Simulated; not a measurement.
What does this script print? It uses the program's Python interface.

`methods_ch5asos.py`
```python
"""One geometry of CH5AsOS, method by method."""

import dft as az


def main() -> None:
    molecule = (
        az.Crystal.molecule()
        .atom("O", [-0.4027, 0.5873, -1.567])
        .atom("C", [0.5, 0.7533, -0.5644])
        .atom("S", [1.0266, -0.8945, -0.0573])
        .atom("As", [-0.86, -1.4365, 0.8855])
        .atom("H", [-0.719, 1.5502, -1.8331])
        .atom("H", [0.0763, 1.3163, 0.3059])
        .atom("H", [1.4108, 1.3208, -0.9394])
        .atom("H", [-0.2891, -2.7002, 1.5635])
        .atom("H", [-0.6545, -0.543, 2.1891])
    )

    base = molecule.calculation().basis(gaussian="def2-SVP")

    methods = ["mp2", "ccsd", "ccsd_t"]
    reports = [base.correlation(m).run(threads=1).report for m in methods]
    print(f"Hartree-Fock reference {reports[0]['reference_energy_ev'] / 27.211386246:.6f} Ha")
    best = reports[-1]["free_energy_ev"] - reports[-1]["reference_energy_ev"]
    for method, each in zip(methods, reports):
        gained = each["free_energy_ev"] - each["reference_energy_ev"]
        print(f"{method:8s} total {each['free_energy_ev'] / 27.211386246:.6f} Ha  correlation {gained:9.4f} eV  ({100 * gained / best:.1f} % of the last)")


if __name__ == "__main__":
    main()
```

```console
$ python methods_ch5asos.py
Hartree-Fock reference -2746.841666 Ha
mp2      total -2747.541625 Ha  correlation  -19.0468 eV  (92.0 % of the last)
ccsd     total -2747.581573 Ha  correlation  -20.1339 eV  (97.2 % of the last)
ccsd_t   total -2747.602567 Ha  correlation  -20.7052 eV  (100.0 % of the last)
```

What to keep in mind:
- Total energies depend on the basis set; only differences at equal settings carry meaning.
- The geometry is a force-field or estimated start, not a minimum of this method, and the basis set is short of its limit. A lower total doesn't mark the better method: functionals have no common bound, and MP2 and coupled cluster aren't variational.
- Inner cores stay frozen; a filled d shell under the valence of the heavier atoms is correlated with it.
- The whole script took 28 s on 1 thread of Intel(R) Xeon(R) Processor @ 2.30GHz, on a shared host, peak memory 0.53 GiB.
